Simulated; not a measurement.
# HS (SMILES [SH]): UHSE06/3-21G

Aim: the electronic atomisation energy of HS at UHSE06/3-21G, from 3 runs. 

The calculation is run with an electronic-structure code.

**1. Starting point**

HS has 2 atoms, charge 0, and is taken as a doublet. SMILES: `[SH]`. The shape is that of a PBE0-D4/def2-TZVP optimisation.

Bond lengths: S1–H2 1.346 Å.

**2. The energy at UHSE06/3-21G**

File run.yaml:

```yaml
crystal:
  periodic: [false, false, false]
  atoms:
    - {symbol: S, position_ang: [0.574560, -0.187810, 0.295460]}
    - {symbol: H, position_ang: [-0.574560, 0.187810, -0.295460]}
basis:
  gaussian:
    orbitals: 3-21G.json
magnetization:
  spin_polarized: true
  initial_magnetization: 1
hamiltonian:
  xc: hse06
accuracy: high
```

The basis set 3-21G is read from a file made from the Basis Set Exchange's data (not shown).

Run with:

```console
$ dft run run.yaml --threads 1 --pin off --max-ram 3480MiB --events-out events.jsonl --progress --plain --runs-dir runs
```

Output:

```text
Warning: RAYON_NUM_THREADS=1 ignored (pool sized by the plan → 1); use --threads N
Functional definition: HSE06
  name "HSE06"
  parameter a = 0.25
  parameter omega = 0.11/bohr
  exchange = pbe_x - a*pbe_x_sr(omega) + a*exact_x_sr(omega)
  correlation = pbe_c
269 factors; integrals over basis functions are off by at most 3.6e-9 eV
50 factors; integrals over basis functions are off by at most 7.3e-10 eV
mean field evaluation 1: about -10792.2326 eV, gradient 4.7e0 eV
mean field evaluation 2: about -10792.2938 eV, gradient 4.0e0 eV
mean field evaluation 4: about -10792.3974 eV, gradient 1.1e-1 eV
mean field evaluation 8: about -10792.3908 eV, gradient 2.1e-3 eV
mean field evaluation 16: about -10792.3908 eV, gradient 1.8e-8 eV
mean field -10792.39080393 eV, -396.6130466992 hartree, gradient 1.8e-8 eV, S^2 0.750880; 0 other end points of the search recorded, 0 dependent functions left out
reference -10792.39080553 eV, -396.6130467579 hartree; 9, 8 occupied and 6, 7 virtual orbitals, 269 factors
Total energy: -10792.39080553 eV, -396.6130467579 hartree
```

Run time: 1 s. Hardware: 1 thread of Arm Neoverse V1, shared host.

**3. The H atom at the same level**

File input.yaml:

```yaml
crystal:
  periodic: [false, false, false]
  atoms:
    - {symbol: H, position_ang: [0.000000, 0.000000, 0.000000]}
basis:
  gaussian: {orbitals: 3-21G.json}
magnetization: {spin_polarized: true, initial_magnetization: 1}
hamiltonian: {xc: {name: HSE06}}
accuracy: high
```

The basis set 3-21G is read from a file made from the Basis Set Exchange's data (not shown).

Run the same way, it converges to -0.49615 Eh (log not shown).

**4. The S atom**

File input.yaml:

```yaml
crystal:
  periodic: [false, false, false]
  atoms:
    - {symbol: S, position_ang: [0.000000, 0.000000, 0.000000]}
basis:
  gaussian: {orbitals: 3-21G.json}
magnetization: {spin_polarized: true, initial_magnetization: 2}
hamiltonian: {xc: {name: HSE06}}
accuracy: high
```

The basis set 3-21G is read from a file made from the Basis Set Exchange's data (not shown).

Run the same way, it converges to -395.99828 Eh (log not shown).

**5. Outcome**

At UHSE06/3-21G:

| quantity | value |
| --- | --- |
| molecule: total energy | -396.61305 Eh |
| molecule: ⟨S²⟩ | 0.751 |
| H atom: total energy | -0.49615 Eh |
| H atom: ⟨S²⟩ | 0.750 |
| S atom: total energy | -395.99828 Eh |
| S atom: ⟨S²⟩ | 2.000 |
| electronic atomisation energy | 3.228 eV |

Taking the molecule apart into free atoms costs 3.23 eV (311 kJ/mol), before zero-point energy and without spin-orbit coupling. The basis has no polarisation functions, which makes bonds too weak.
